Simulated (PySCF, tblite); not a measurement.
**C6H7AlBrF: geometry, infrared bands and NMR shifts**

Wanted: the infrared bands and NMR shifts of C6H7AlBrF (`C#[C][AlH][CH2]C/C(Br)=C/F`), by calculation.

The runs use tblite 0.8.0 and PySCF 2.14.0, with density-fitted response routines of our own; the level of theory stands in each step. All values are computed, except where a source is named. Atoms count from 0, in the outputs and in this text.

## 1. The molecule as given

16 atoms, charge 0, multiplicity 1; geometry from: force field or distance geometry start.

Bonds of the start (Å): C0–C1 1.24, C1–Al2 1.93, Al2–C3 2.00, C3–C4 1.48, C4–C5 1.48, C5–Br6 1.91, C5–C7 1.32, C7–F8 1.35, C0–H9 1.07, Al2–H10 1.60, C3–H11 1.12, C3–H12 1.10, C4–H13 1.13, C4–H14 1.12, C7–H15 1.08.

## 2. Optimising the geometry with GFN2-xTB

Job settings and geometry (Å):

```
{"job": {"kind": "relax", "xc": "GFN2-xTB", "basis": "xTB"}, "charge": 0, "multiplicity": 1}
C      3.462200    -0.523600     2.429900
C      2.716700    -0.553800     1.444400
Al     1.551300    -0.601500    -0.087800
C      0.533400     1.061700    -0.521600
C     -0.743000     0.841100    -1.245400
C     -1.676800    -0.012500    -0.469000
Br    -1.232100    -1.791700     0.062300
C     -2.847700     0.489300    -0.116600
F     -3.777600    -0.191500     0.591000
H      4.078500    -0.482200     3.300100
H      1.249100    -2.010900    -0.786700
H      0.307300     1.537500     0.461400
H      1.188800     1.795000    -1.022200
H     -1.193100     1.859800    -1.405600
H     -0.529800     0.361400    -2.229300
H     -3.094800     1.498300    -0.416200
```

On the command line:

```bash
OMP_NUM_THREADS=1 python probes_run.py task.json out
```

This one command runs all jobs of the session in turn.

The program printed:

```text
step      E/eV     max force
  0    -711.94648    2.553
  1    -712.00067    5.434
  2    -712.14562    1.153
  3    -712.20349    0.883
  4    -712.30371    0.822
  5    -712.34514    0.735
  6    -712.40011    0.483
  7    -712.43366    0.521
  8    -712.47275    0.593
  9    -712.50052    0.579
 10    -712.52315    0.475
 11    -712.54754    0.333
 12    -712.56950    0.417
 13    -712.58281    0.404
 14    -712.59161    0.274
 15    -712.59833    0.180
 16    -712.60509    0.220
 17    -712.61163    0.297
 18    -712.61992    0.330
 19    -712.62957    0.271
 20    -712.63813    0.232
 21    -712.64464    0.200
 22    -712.65039    0.200
 23    -712.65695    0.230
 24    -712.66416    0.201
 25    -712.67061    0.192
 26    -712.67596    0.173
 27    -712.68123    0.155
 28    -712.68693    0.160
 29    -712.69151    0.157
 30    -712.69429    0.129
 31    -712.69643    0.121
 32    -712.69897    0.107
 33    -712.70202    0.155
 34    -712.70512    0.174
 35    -712.70795    0.168
 36    -712.71070    0.133
 37    -712.71406    0.143
 38    -712.71805    0.169
 39    -712.72238    0.182
 40    -712.72645    0.215
 41    -712.73011    0.178
 42    -712.73347    0.142
 43    -712.73685    0.139
 44    -712.74052    0.148
 45    -712.74433    0.149
 46    -712.74780    0.133
 47    -712.75050    0.187
 48    -712.75186    0.338
 49    -712.75415    0.119
 50    -712.75577    0.137
 51    -712.75734    0.093
 52    -712.75798    0.062
 53    -712.75859    0.059
 54    -712.75912    0.061
 55    -712.75998    0.084
 56    -712.76113    0.133
 57    -712.76252    0.143
 58    -712.76394    0.117
 59    -712.76531    0.117
 60    -712.76667    0.119
 61    -712.76798    0.129
 62    -712.76921    0.101
 63    -712.77001    0.054
 64    -712.77044    0.062
 65    -712.77095    0.097
 66    -712.77184    0.139
 67    -712.77299    0.163
 68    -712.77413    0.119
 69    -712.77487    0.067
 70    -712.77530    0.055
 71    -712.77568    0.045
 72    -712.77609    0.196
 73    -712.77653    0.084
 74    -712.77700    0.043
 75    -712.77731    0.041
 76    -712.77771    0.038
 77    -712.77815    0.046
 78    -712.77848    0.045
 79    -712.77874    0.035
 80    -712.77902    0.041
 81    -712.77941    0.044
 82    -712.77988    0.042
 83    -712.78031    0.043
 84    -712.78061    0.044
 85    -712.78086    0.038
 86    -712.78114    0.038
 87    -712.78141    0.033
 88    -712.78161    0.031
 89    -712.78174    0.029
 90    -712.78189    0.030
 91    -712.78214    0.042
 92    -712.78253    0.048
 93    -712.78293    0.041
 94    -712.78315    0.030
 95    -712.78321    0.029
 96    -712.78324    0.020
 97    -712.78327    0.016
 98    -712.78331    0.018
 99    -712.78335    0.017
100    -712.78336    0.012
101    -712.78337    0.008
```

Along the way: (not every step is listed)

| step | energy from step 0 (eV) | largest force (eV/Å) |
| --- | --- | --- |
| 0 | 0.0000 | 2.5528 |
| 1 | -0.0542 | 5.4339 |
| 2 | -0.1991 | 1.1533 |
| 3 | -0.2570 | 0.8834 |
| 4 | -0.3572 | 0.8222 |
| 5 | -0.3987 | 0.7346 |
| 6 | -0.4536 | 0.4831 |
| 7 | -0.4872 | 0.5211 |
| 8 | -0.5263 | 0.5926 |
| 16 | -0.6586 | 0.2196 |
| 24 | -0.7177 | 0.2011 |
| 32 | -0.7525 | 0.1073 |
| 40 | -0.7800 | 0.2149 |
| 48 | -0.8054 | 0.3383 |
| 56 | -0.8147 | 0.1328 |
| 64 | -0.8240 | 0.0622 |
| 72 | -0.8296 | 0.1965 |
| 80 | -0.8325 | 0.0410 |
| 88 | -0.8351 | 0.0314 |
| 96 | -0.8368 | 0.0199 |
| 97 | -0.8368 | 0.0157 |
| 98 | -0.8368 | 0.0181 |
| 99 | -0.8369 | 0.0169 |
| 100 | -0.8369 | 0.0119 |
| 101 | -0.8369 | 0.0078 |

Distances of close pairs at the start and the end, largest changes first:

| bond | before (Å) | after (Å) | change (Å) |
| --- | --- | --- | --- |
| Al2–Br6 | 3.031 | 2.605 | -0.425 |
| C3–C4 | 1.484 | 1.544 | +0.061 |
| Al2–H10 | 1.602 | 1.556 | -0.046 |
| Al2–C3 | 1.998 | 2.032 | +0.035 |
| C4–H13 | 1.125 | 1.094 | -0.031 |
| C0–C1 | 1.236 | 1.212 | -0.024 |
| C1–Al2 | 1.926 | 1.946 | +0.020 |
| C7–F8 | 1.352 | 1.335 | -0.017 |

The next job starts from the end point, and lists it.

## 3. Infrared spectrum with GFN2-xTB

Job settings and geometry (Å):

```
{"job": {"kind": "ir", "xc": "GFN2-xTB", "basis": "xTB"}, "charge": 0, "multiplicity": 1}
C      3.096345    -0.903792     2.621812
C      2.475444    -0.695050     1.601621
Al     1.579038    -0.420844    -0.103644
C      0.584897     1.244899    -0.709420
C     -0.750125     0.766870    -1.321252
C     -1.594662     0.105876    -0.289716
Br    -0.742566    -1.366477     0.606409
C     -2.817065     0.469674     0.061682
F     -3.522652    -0.149506     1.010932
H      3.630262    -1.086009     3.514202
H      1.771281    -1.404543    -1.293845
H      0.367128     2.009142     0.051767
H      1.125367     1.784166    -1.502228
H     -1.321667     1.590004    -1.760175
H     -0.532327     0.039074    -2.114032
H     -3.356295     1.292943    -0.385523
```

The program printed:

```text
mode    cm-1     km/mol
  1      16.7      0.37
  2      61.8      0.83
  3      73.8      0.99
  4     113.4      1.84
  5     145.3      2.44
  6     174.2      0.65
  7     181.8      0.79
  8     204.1     12.03
  9     252.6     18.36
 10     284.7      0.53
 11     336.5     12.12
 12     447.5      4.26
 13     470.4     15.63
 14     496.2     11.98
 15     513.5     60.35
 16     563.8     53.40
 17     587.3     20.09
 18     625.0    237.83
 19     673.3    201.24
 20     687.5     64.66
 21     696.1    188.16
 22     767.2      7.93
 23     881.9     20.33
 24     974.7      7.38
 25    1049.4     52.56
 26    1082.8     12.94
 27    1131.2     49.08
 28    1148.3     82.10
 29    1221.9      9.78
 30    1246.7     12.23
 31    1288.2     11.05
 32    1446.0      9.13
 33    1462.3      6.79
 34    1705.8     29.75
 35    1732.4    241.92
 36    2124.1     53.72
 37    2866.3     44.90
 38    2889.1     15.54
 39    2896.7     12.26
 40    2945.0     30.05
 41    3071.0      8.00
 42    3313.0     11.71
```

Which atoms move in the most intense modes:

| cm⁻¹ | km/mol | atoms |
| --- | --- | --- |
| 514 | 60.4 | Al2 17 %, H10 15 %, C3 12 %, C1 12 % |
| 625 | 237.8 | H10 33 %, Al2 12 %, C3 11 %, C4 11 % |
| 673 | 201.2 | H9 27 %, Al2 23 %, H10 21 % |
| 688 | 64.7 | H9 77 %, C0 17 % |
| 696 | 188.2 | H9 54 %, H10 15 %, C0 13 %, Al2 12 % |
| 1148 | 82.1 | C5 22 %, H13 21 %, H12 15 %, C4 12 % |
| 1732 | 241.9 | H10 96 % |
| 2124 | 53.7 | C1 55 %, C0 37 % |

## 4. Shielding tensors: PBE0/pcSseg-1

The job, as its differences from that of step 3:

```diff
@@ -1,2 +1,2 @@
-{"job": {"kind": "ir", "xc": "GFN2-xTB", "basis": "xTB"}, "charge": 0, "multiplicity": 1}
+{"job": {"kind": "nmr", "xc": "PBE0", "basis": "pcSseg-1"}, "charge": 0, "multiplicity": 1}
 C      3.096345    -0.903792     2.621812
```

Method: GIAO PBE0/pcSseg-1 NMR shielding, non-relativistic, gas phase.

The program printed:

```text
coarse grid: 67368 points
cycle   1  E = -3147.9831849508  dE = -1.335e-01  |g| = 9.414e-01  |ddm| = 4.013e+00
cycle   2  E = -3147.9409060061  dE =  4.228e-02  |g| = 8.900e-01  |ddm| = 1.397e+00
cycle   3  E = -3148.0683378039  dE = -1.274e-01  |g| = 2.615e-01  |ddm| = 8.850e-01
cycle   4  E = -3148.0793710022  dE = -1.103e-02  |g| = 1.214e-01  |ddm| = 2.304e-01
cycle   5  E = -3148.0827583306  dE = -3.387e-03  |g| = 3.297e-02  |ddm| = 1.006e-01
cycle   6  E = -3148.0829874438  dE = -2.291e-04  |g| = 5.490e-03  |ddm| = 2.506e-02
cycle   7  E = -3148.0829928778  dE = -5.434e-06  |g| = 2.150e-03  |ddm| = 7.457e-03
final grid: 141424 points
cycle   8  E = -3148.0829904298  dE =  2.280e-06  |g| = 3.792e-03  |ddm| = 6.595e-03
cycle   9  E = -3148.0829821457  dE =  8.284e-06  |g| = 6.997e-03  |ddm| = 1.023e-02
cycle  10  E = -3148.0829939872  dE = -1.184e-05  |g| = 4.711e-04  |ddm| = 6.542e-03
cycle  11  E = -3148.0829940450  dE = -5.788e-08  |g| = 5.862e-05  |ddm| = 4.899e-04
cycle  12  E = -3148.0829940455  dE = -4.788e-10  |g| = 2.973e-05  |ddm| = 5.343e-05
converged SCF energy = -3148.0829940455

GIAO shielding tensors (ppm)
atom      isotropic    diamagn.    paramagn.     s11        s22        s33       span
  0 C       80.499     260.564    -180.065     -9.803     -5.217    256.516    266.320
  1 C       89.813     252.080    -162.268     -9.831     -7.387    286.657    296.488
  2 Al     407.787     794.467    -386.680    389.142    393.798    440.420     51.278
  3 C      170.122     249.170     -79.048    160.892    161.719    187.754     26.862
  4 C      153.057     245.417     -92.360    134.791    152.545    171.835     37.044
  5 C       46.777     260.332    -213.555    -16.710     71.996     85.044    101.753
  6 Br    2192.828    3125.073    -932.245   1718.853   2127.393   2732.238   1013.385
  7 C       33.308     244.448    -211.140    -58.803     77.540     81.187    139.990
  8 F      291.099     470.772    -179.673    216.513    286.857    369.926    153.413
  9 H       29.846      32.769      -2.923     24.320     24.590     40.627     16.308
 10 H       27.199      28.061      -0.862     23.816     24.836     32.944      9.129
 11 H       31.136      30.526       0.610     27.289     28.738     37.381     10.092
 12 H       30.870      29.256       1.614     25.872     27.829     38.908     13.037
 13 H       28.999      30.026      -1.027     23.299     27.763     35.936     12.638
 14 H       29.170      28.879       0.291     25.323     26.971     35.215      9.892
 15 H       24.277      28.916      -4.640     20.943     23.940     27.947      7.005
```

Wall time 3 min (1 thread of Intel Xeon at 2.50GHz, shared host); peak memory 1.1 GiB.

The references, computed at this level on geometries of the same kind, shield at (ppm): 1H TMS 31.72, 13C TMS 186.9, 19F CFCl3 170.9, 27Al AlH4- 490.0, 79Br HBr 2622. Their shielding less the atom's gives the shift. The references are single molecules in the gas phase, so shifts against H2O, NH3, PH3, H3PO4 or CFCl3 are not on the usual liquid scales and can be off by tens of ppm. Shifts against hydride references such as AlH4− lie on their own scale. Atoms listed in one row are averaged.

| atoms | environment | σ (ppm) | δ (ppm) |
| --- | --- | --- | --- |
| C7 | alkene CH | 33.3 | 153.6 |
| C5 | fully substituted alkene carbon | 46.8 | 140.1 |
| C0 | terminal alkyne carbon | 80.5 | 106.4 |
| C1 | alkyne carbon | 89.8 | 97.1 |
| C4 | allylic sp3 CH2 | 153.1 | 33.9 |
| C3 | sp3 CH2 bonded to Al | 170.1 | 16.8 |
| H15 | hydrogen on an alkene CH | 24.28 | 7.44 |
| H10 |  | 27.20 | 4.52 |
| H13, H14 | hydrogen on an allylic sp3 CH2 | 29.08 | 2.63 |
| H9 | hydrogen on a terminal alkyne carbon | 29.85 | 1.87 |
| H11, H12 | hydrogen on an sp3 CH2 bonded to Al | 31.00 | 0.71 |
| Al2 |  | 407.8 | 82.2 |
| Br6 |  | 2193 | 429 |
| F8 | vinylic fluorine | 291.1 | -120.2 |

Charges from the same density, by scheme (e):

| atoms | Mulliken | IAO | Hirshfeld | ESP fit |
| --- | --- | --- | --- | --- |
| C0 | -0.16 | -0.21 | -0.11 | -0.22 |
| C1 | -0.24 | -0.37 | -0.24 | -0.46 |
| Al2 | 0.85 | 0.71 | 0.39 | 0.90 |
| C3 | -0.58 | -0.60 | -0.22 | -0.56 |
| C4 | -0.11 | -0.24 | -0.07 | 0.09 |
| C5 | -0.35 | -0.10 | -0.01 | -0.34 |
| Br6 | -0.05 | 0.19 | 0.17 | 0.12 |
| C7 | 0.38 | 0.13 | 0.04 | 0.19 |
| F8 | -0.26 | -0.25 | -0.08 | -0.15 |

Mayer bond orders: C0–C1 2.49, C1–Al2 0.91, Al2–C3 0.77, C3–C4 1.00, C4–C5 1.00, C5–Br6 1.00, C5–C7 1.79, C7–F8 0.98.

The fields below are evaluated on a grid from the run's orbitals.

Frontier orbitals at PBE0/pcSseg-1, with the share of their density that lies nearest to each atom:

| orbital | energy (eV) | lies on |
| --- | --- | --- |
| HOMO | -7.39 | C3 21 %; H10 18 %; C0, C1 about 14 % each |
| LUMO | -1.01 | Br6 45 %; C5 31 % |

ELF in a plane through or near 6 of the atoms.

Ten even steps from '0' (0.00) to '9' (1.00):
```
0000000000000000000000000000
0000000000000000000000000000
0000000000000000000000000000
0000000000000230000000000000
0000000000001895000000000000
0000000000003997001000000000
0000000000045884169700000000
0000001222169428699910000000
0000134567119858499700000000
0000257769516523641000000000
0000357808711003730473000000
0006994577501115785999000000
0009996775103423773998000000
0008996553005530045200000000
0000221220003420177610000000
0000000000000100378730000000
0000000000000000145410000000
0000000000000000000000000000
0000000000000000000000000000
0000000000000000000000000000
```
The map spans 15.2 Å across and 10.6 Å up, centred on the molecule. Atoms in the plane (x, y in Å): C0 (-4.1, -0.9), C3 (0.1, 1.2), C7 (2.5, -1.4), H9 (-5.0, -1.3), H13 (2.3, 1.2), H15 (3.3, -1.0).

log10 of the density (e/Å³) in the same plane.

Ten even steps from '0' (-4.0) to '9' (1.0):
```
0000000000000000000000000000
0000000000000000000000000000
0000000000000111000000000000
0000000000012333200000000000
0000000000134554321100000000
0000000012345676443210000000
0000012233456776665420000000
0000233445567887787531000000
0002345566667888887531000000
0013456777666667776442100000
0023567887655556776653200000
0025679887655556787875210000
0025788776545556789875210000
0024666654345555678753200000
0012344433234444589753000000
0000122221123333578752000000
0000000000001222466541000000
0000000000000000234320000000
0000000000000000000000000000
0000000000000000000000000000
```
The map spans 15.2 Å across and 10.6 Å up, centred on the molecule. Atoms in the plane (x, y in Å): C0 (-4.1, -0.9), C3 (0.1, 1.2), C7 (2.5, -1.4), H9 (-5.0, -1.3), H13 (2.3, 1.2), H15 (3.3, -1.0).

On the surface of density 0.002 e/bohr³ the electrostatic potential runs from -1.09 V near C1 to 1.74 V near Al2.

## 5. What came out

| quantity | value |
| --- | --- |
| strongest single infrared mode (GFN2-xTB) | 1732 cm⁻¹, 242 km/mol |
| zero-point energy (GFN2-xTB) | 64.1 kcal/mol |
| 13C shifts against TMS (PBE0/pcSseg-1) | 153.6, 140.1, 106.4, 97.1, 33.9, 16.8 ppm |
| 1H shifts against TMS (PBE0/pcSseg-1, means over atoms taken as alike) | 7.44, 4.52, 2.63, 1.87, 0.71 ppm |
| 27Al shifts against AlH4- (PBE0/pcSseg-1) | 82.2 ppm |
| 79Br shifts against HBr (PBE0/pcSseg-1) | 429 ppm |
| 19F shifts against CFCl3 (PBE0/pcSseg-1) | -120.2 ppm |
| surface potential, least and greatest | -1.09 V and 1.74 V |

The optimisation took 101 steps and gained 0.837 eV; among the close pairs (by a distance rule), Al2–Br6 changed most, from 3.031 to 2.605 Å. All 42 modes are real, so the xTB geometry is a minimum. The strongest single mode, at 1732 cm⁻¹, moves mainly H10. GFN2-xTB is a fitted tight-binding method: band positions and strengths are rough. Its intensities can rank the bands wrongly. C5 stands next to heavy halogen, whose spin-orbit shielding this run leaves out, so the computed shift lies too far downfield, most of all for carbon beside Br or I. The most deshielded hydrogen is H15 (hydrogen on an alkene CH), at 7.44 ppm: olefinic region. At PBE0/pcSseg-1: The widest tensor belongs to Br6: span 1013 ppm, with a paramagnetic part of -932 ppm. By nearest atom (PBE0/pcSseg-1), the HOMO sits on C3 21 %; H10 18 % and the LUMO on Br6 45 %; C5 31 %. Spin-orbit coupling is left out, which matters for shieldings and couplings at and beside the heavy atoms.
